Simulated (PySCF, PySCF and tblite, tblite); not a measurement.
# 2-ethoxypyrazine (C₆H₈N₂O): a path driven as rotation about a bond, and NMR exchange, part 2 of 2

PySCF and tblite. Atoms count from 0.

## 7. Shieldings, saddle of leg 1: PBE0/pcSseg-1

Job settings and geometry (Å):

```
{"job": {"kind": "nmr", "xc": "PBE0", "basis": "pcSseg-1", "pop": false}, "charge": 0, "multiplicity": 1}
C     -2.242155    -0.800184     0.427470
C     -1.914721     0.671205     0.211228
O     -0.956917     0.873524    -0.821957
C      0.310618     0.470603    -0.535530
C      1.211410     1.324572     0.111437
N      2.459955     0.963159     0.339789
C      2.830744    -0.243197    -0.068497
C      1.939690    -1.093078    -0.705746
N      0.684193    -0.737570    -0.931263
H     -2.584437    -1.242789    -0.503774
H     -1.360714    -1.343298     0.760870
H     -3.021655    -0.894999     1.178442
H     -1.554527     1.124543     1.146139
H     -2.797582     1.216294    -0.129885
H      0.917934     2.312606     0.438808
H      3.857096    -0.519913     0.125275
H      2.221067    -2.081477    -1.042805
```

Output:

```text
coarse grid: 14688 points
cycle   1  E = -417.4942791860  dE =  1.607e+00  |g| = 5.976e-01  |ddm| = 3.828e+00
cycle   2  E = -417.4428664571  dE =  5.141e-02  |g| = 8.165e-01  |ddm| = 1.125e+00
cycle   3  E = -417.5640173791  dE = -1.212e-01  |g| = 8.494e-02  |ddm| = 6.738e-01
cycle   4  E = -417.5651760557  dE = -1.159e-03  |g| = 3.889e-02  |ddm| = 8.385e-02
cycle   5  E = -417.5655000396  dE = -3.240e-04  |g| = 1.035e-02  |ddm| = 3.350e-02
cycle   6  E = -417.5655176734  dE = -1.763e-05  |g| = 5.260e-03  |ddm| = 1.191e-02
cycle   7  E = -417.5655241124  dE = -6.439e-06  |g| = 1.032e-03  |ddm| = 5.130e-03
final grid: 143416 points
cycle   8  E = -417.6261274680  dE = -3.686e-05  |g| = 1.172e-02  |ddm| = 2.968e-02
cycle   9  E = -417.6260968104  dE =  3.066e-05  |g| = 1.746e-02  |ddm| = 2.051e-02
cycle  10  E = -417.6261538487  dE = -5.704e-05  |g| = 1.679e-03  |ddm| = 1.336e-02
cycle  11  E = -417.6261545002  dE = -6.515e-07  |g| = 3.960e-04  |ddm| = 1.934e-03
cycle  12  E = -417.6261545291  dE = -2.894e-08  |g| = 2.000e-04  |ddm| = 4.880e-04
cycle  13  E = -417.6261545381  dE = -9.012e-09  |g| = 4.446e-05  |ddm| = 1.952e-04
cycle  14  E = -417.6261545385  dE = -3.947e-10  |g| = 1.711e-05  |ddm| = 4.661e-05
converged SCF energy = -417.6261545385

GIAO shielding tensors (ppm)
atom      isotropic    diamagn.    paramagn.     s11        s22        s33       span
  0 C      169.651     249.257     -79.606    153.345    173.225    182.382     29.037
  1 C      111.965     244.943    -132.978     74.736     95.708    165.452     90.716
  2 O      215.932     401.891    -185.958    169.012    211.957    266.827     97.815
  3 C       16.737     253.702    -236.965    -78.607     22.404    106.414    185.020
  4 C       40.170     254.832    -214.662    -56.100     35.961    140.648    196.749
  5 N     -125.696     329.991    -455.687   -477.187   -202.662    302.761    779.948
  6 C       39.806     254.715    -214.909    -70.232     37.764    151.886    222.118
  7 C       38.668     252.870    -214.203    -65.631     37.533    144.101    209.731
  8 N      -93.952     330.914    -424.866   -386.177   -162.942    267.263    653.441
  9 H       29.995      29.884       0.111     26.880     27.557     35.549      8.669
 10 H       30.219      32.420      -2.200     25.160     31.562     33.936      8.777
 11 H       30.999      28.558       2.441     26.802     27.953     38.241     11.439
 12 H       27.743      31.563      -3.820     22.403     28.692     32.134      9.731
 13 H       27.024      29.163      -2.139     22.454     26.785     31.833      9.379
 14 H       22.989      31.557      -8.568     19.103     21.590     28.274      9.170
 15 H       22.993      28.898      -5.906     20.107     22.724     26.146      6.040
 16 H       23.084      30.367      -7.283     19.328     23.440     26.484      7.156
```

Run time: 30 s. Hardware: 1 thread of Arm Neoverse V2, shared host; peak memory 0.87 GiB.

Key values: HOMO -7.32 eV, LUMO -1.44 eV; dipole 1.58 D.

The fields below are evaluated on a grid from the run's orbitals.

Frontier orbitals at PBE0/pcSseg-1, with the share of their density that lies nearest to each atom:

| orbital | energy (eV) | lies on |
| --- | --- | --- |
| HOMO | -7.32 | N5 34 %; N8 23 %; O2 8 % |
| LUMO | -1.44 | N5, N8 about 26 % each; C4, C7 about 12 % each; C3, C6 about 7 % each |

ELF in a plane through or near 6 of the atoms.

Ten even steps from ' ' (0.00) to '@' (1.00):
```
                                                        
                                                        
                                                        
              ..==--                                    
            --@@@@@@==              ..::                
            ==@@@@@@**  ::==..    ::##@@**..            
            ..%%@@@@++::##%%**    **@@@@@@++            
              --##::==##%%@@##    **@@@@@@==            
          ..::++##::##**==##--    --####++..            
        ..--++**##==::++%%##--::..--++::                
          ::==**++..  ::..--******++==**==..            
            ::==++----####--**##%%++++@@@@@@::          
            ::==++****++**--..++--::**@@@@@@--          
            ::======++****::  ::..  ::%%@@%%            
              ::..  --%%@@##          ....              
                    ::%%@@%%::                          
                      --**--                            
                                                        
                                                        
                                                        
```
The map spans 12.9 Å across and 10.0 Å up, centred on the molecule. Atoms in the plane (x, y in Å): C3 (-0.4, -0.4), C7 (-2.0, 1.1), N8 (-0.8, 0.9), H9 (2.5, 1.5), H13 (2.8, -1.0), H16 (-2.4, 2.1).

On the surface of density 0.002 e/bohr³ the electrostatic potential runs from -1.57 V near N8 to 1.03 V near H16.

## 8. Shieldings, end: PBE0/pcSseg-1

Job settings and geometry (Å):

```
{"job": {"kind": "nmr", "xc": "PBE0", "basis": "pcSseg-1", "pop": false}, "charge": 0, "multiplicity": 1}
C     -2.387828    -0.318552     0.936209
C     -1.926378     0.662864    -0.136163
O     -0.930967     0.113718    -0.982482
C      0.336141     0.014403    -0.556896
C      0.842717     0.486718     0.665299
N      2.118553     0.361837     0.973062
C      2.917256    -0.231808     0.096634
C      2.420317    -0.706649    -1.107022
N      1.144757    -0.582586    -1.429442
H     -2.740787    -1.233725     0.467864
H     -1.575657    -0.570348     1.614009
H     -3.199730     0.121891     1.508209
H     -1.578832     1.601460     0.311913
H     -2.754316     0.888688    -0.813416
H      0.232889     0.974970     1.411831
H      3.956751    -0.320328     0.375664
H      3.045714    -1.198336    -1.839284
```

Output:

```text
coarse grid: 14688 points
cycle   1  E = -417.4987711660  dE =  1.635e+00  |g| = 5.890e-01  |ddm| = 3.815e+00
cycle   2  E = -417.4403008349  dE =  5.847e-02  |g| = 8.296e-01  |ddm| = 1.107e+00
cycle   3  E = -417.5667339954  dE = -1.264e-01  |g| = 1.018e-01  |ddm| = 6.550e-01
cycle   4  E = -417.5684885891  dE = -1.755e-03  |g| = 4.435e-02  |ddm| = 1.040e-01
cycle   5  E = -417.5689160836  dE = -4.275e-04  |g| = 1.177e-02  |ddm| = 4.120e-02
cycle   6  E = -417.5689416248  dE = -2.554e-05  |g| = 5.786e-03  |ddm| = 1.532e-02
cycle   7  E = -417.5689489830  dE = -7.358e-06  |g| = 1.434e-03  |ddm| = 5.602e-03
final grid: 143416 points
cycle   8  E = -417.6298148158  dE = -4.393e-05  |g| = 1.237e-02  |ddm| = 3.327e-02
cycle   9  E = -417.6297763324  dE =  3.848e-05  |g| = 1.920e-02  |ddm| = 2.105e-02
cycle  10  E = -417.6298443543  dE = -6.802e-05  |g| = 1.943e-03  |ddm| = 1.346e-02
cycle  11  E = -417.6298452024  dE = -8.481e-07  |g| = 3.036e-04  |ddm| = 1.856e-03
cycle  12  E = -417.6298452153  dE = -1.296e-08  |g| = 2.011e-04  |ddm| = 4.148e-04
cycle  13  E = -417.6298452254  dE = -1.009e-08  |g| = 4.805e-05  |ddm| = 2.008e-04
cycle  14  E = -417.6298452259  dE = -5.433e-10  |g| = 1.355e-05  |ddm| = 5.013e-05
converged SCF energy = -417.6298452259

GIAO shielding tensors (ppm)
atom      isotropic    diamagn.    paramagn.     s11        s22        s33       span
  0 C      172.367     249.487     -77.119    153.058    177.315    186.730     33.673
  1 C      122.167     245.544    -123.378     87.031    113.243    166.225     79.194
  2 O      180.856     400.091    -219.235     84.270    202.358    255.941    171.671
  3 C       20.633     251.696    -231.063    -65.807     18.832    108.874    174.681
  4 C       55.441     257.577    -202.135    -31.523     46.104    151.743    183.266
  5 N     -120.489     329.314    -449.803   -472.103   -201.302    311.937    784.041
  6 C       44.183     254.262    -210.079    -64.249     45.359    151.438    215.687
  7 C       36.886     252.841    -215.954    -68.708     35.499    143.868    212.576
  8 N      -75.497     330.860    -406.357   -363.062   -135.223    271.794    634.856
  9 H       30.267      29.684       0.583     26.241     28.127     36.433     10.192
 10 H       29.917      31.886      -1.969     24.670     30.771     34.311      9.641
 11 H       30.735      27.994       2.740     27.026     27.399     37.780     10.754
 12 H       27.269      31.340      -4.071     24.211     26.394     31.203      6.992
 13 H       27.084      28.921      -1.837     21.965     27.133     32.153     10.188
 14 H       23.475      33.772     -10.297     18.647     22.474     29.304     10.657
 15 H       23.289      28.960      -5.671     20.477     23.184     26.206      5.729
 16 H       23.143      29.311      -6.168     19.477     23.764     26.189      6.712
```

It took 24 s on 1 thread of Arm Neoverse V2, shared host; peak memory 0.87 GiB.

In short: HOMO -7.16 eV, LUMO -1.29 eV; dipole 1.78 D.

## 9. Barriers, rates and exchange

Job settings and geometry (Å):

```
{"job": {"smiles": "CCOc1cnccn1", "charge": 0, "mult": 1, "motion": "rotation", "what": "aryl ether", "atoms": [3, 2], "drives": [{"terms": [["t", [4, 3, 2, 1], 0.5], ["t", [8, 3, 2, 1], 0.5]], "by": 180, "n": 12}], "study": "path", "level": {"kind": "nmr", "xc": "PBE0", "basis": "pcSseg-1"}, "fields": [60, 300, 400], "first": 5, "seed": 787, "kind": "path"}, "charge": 0, "multiplicity": 1}
C     -2.384145    -0.730915    -0.125857
C     -1.846987     0.303370     0.853743
O     -0.876688     1.156014     0.251852
C      0.351717     0.662888     0.082867
C      1.325823     1.475828    -0.529171
N      2.552665     1.048521    -0.712696
C      2.848839    -0.181480    -0.295746
C      1.897608    -0.979278     0.309203
N      0.650110    -0.561703     0.496135
H     -2.780556    -0.239066    -1.010891
H     -1.588212    -1.408648    -0.422861
H     -3.176698    -1.303125     0.347383
H     -1.401873    -0.193535     1.721548
H     -2.640532     0.980019     1.178943
H      1.084704     2.474035    -0.863335
H      3.863910    -0.511084    -0.459442
H      2.113318    -1.979810     0.658140
```

Output:

```text
stationary points (kcal/mol above the start)
  n  kind          group   xTB      DFT    lowest mode
  0  minimum      C1       0.00     0.00      74.8
  1  saddle       C1       9.37     7.78     -71.1
  2  minimum      C1       5.02     5.50      63.8

GFN2-xTB energies: T/K, barrier G, reaction G (kcal/mol), k forward, k back (1/s)
 150.00     8.92     5.02      0.317   6.58e+06
 200.00     8.98     5.02        641   1.95e+08
 250.00     9.06     5.02   6.27e+04   1.52e+09
 298.15     9.15     5.01   1.22e+06   5.77e+09
 350.00     9.26     5.01   1.21e+07   1.62e+10
 400.00     9.37     5.00   6.31e+07   3.41e+10
 500.00     9.63     4.99   6.43e+08   9.74e+10

PBE0/pcSseg-1 + D3(BJ) energies: T/K, barrier G, reaction G (kcal/mol), k forward, k back (1/s)
 150.00     7.33     5.50       64.5   6.59e+09
 200.00     7.40     5.49   3.45e+04   3.48e+10
 250.00     7.48     5.49   1.52e+06    9.6e+10
 298.15     7.56     5.49   1.77e+07   1.87e+11
 350.00     7.67     5.48   1.18e+08   3.13e+11
 400.00     7.79     5.48   4.63e+08   4.55e+11
 500.00     8.05     5.47   3.16e+09   7.74e+11
```

Barriers by level (kcal/mol; entropies in cal/(mol K)). Zero-point and thermal terms come from xTB in every row. ΔG‡ leaves symmetry out; the rate counts one path; effective ΔG‡, where given, is the barrier that would give that rate by Eyring's equation alone:

| level | ΔE‡ | with zero-point | ΔH‡ | ΔS‡ | ΔG‡ (298 K) | ΔE of reaction | k at 298 K (1/s) | effective ΔG‡ |
| --- | --- | --- | --- | --- | --- | --- | --- | --- |
| GFN2-xTB | 9.37 | 8.84 | 8.49 | -2.2 | 9.15 | 5.02 | 1.2e+06 | 9.15 |
| PBE0/pcSseg-1 + D3(BJ) | 7.78 | 7.26 | 6.90 | -2.2 | 7.56 | 5.50 | 1.8e+07 | 7.56 |

Sites that the driver pairs across this motion, and where their lines would merge (no couplings; faster rotations or exchange between molecules can average them sooner):

| nucleus | sites: shielding (ppm) | proton frequency (MHz) | spread (Hz) | coalescence (K) | lines at 298 K |
| --- | --- | --- | --- | --- | --- |
| 15N | N8: -49.2; N8 (end): -75.5 | 400 | 1068 | not given | – |
| 13C | C4: 46.1; C4 (end): 55.4 | 400 | 944 | not given | – |
| 1H | H12: 26.44; H12 (end): 27.27 | 400 | 330 | not given | – |
| 13C | C7: 39.9; C7 (end): 36.9 | 400 | 300 | not given | – |
| 17O | O2: 185.8; O2 (end): 180.9 | 400 | 266 | not given | – |
| 1H | H13: 27.42; H13 (end): 27.08 | 400 | 135 | not given | – |
| 1H | H14: 23.21; H14 (end): 23.48 | 400 | 108 | not given | – |
| 1H | H16: 23.39; H16 (end): 23.14 | 400 | 99 | not given | – |

A dash: the driver gave no coalescence for this row (it judged the minor form too scarce).

Rows that set an atom against itself at the end compare its shielding in the two forms.

Lines of quadrupolar nuclei are broad, so their coalescence could hardly be seen.

## 10. What came out

What follows sums up all 2 parts.

```
                        quantity                             value
barrier (PBE0/pcSseg-1 + D3(BJ))  ΔE‡ 7.8, ΔG‡(298 K) 7.6 kcal/mol
              barrier (GFN2-xTB)                  ΔE‡ 9.4 kcal/mol
                   rate at 298 K                       1.8e+07 s⁻¹
                 end of the path       5.5 kcal/mol from the start
```

What this shows: DFT puts the top 7.8 kcal/mol above the start (xTB: 9.4); the rate from the DFT barrier is 1.8e+07 s⁻¹ at 298 K. An error of 1.4 kcal/mol changes that rate tenfold.
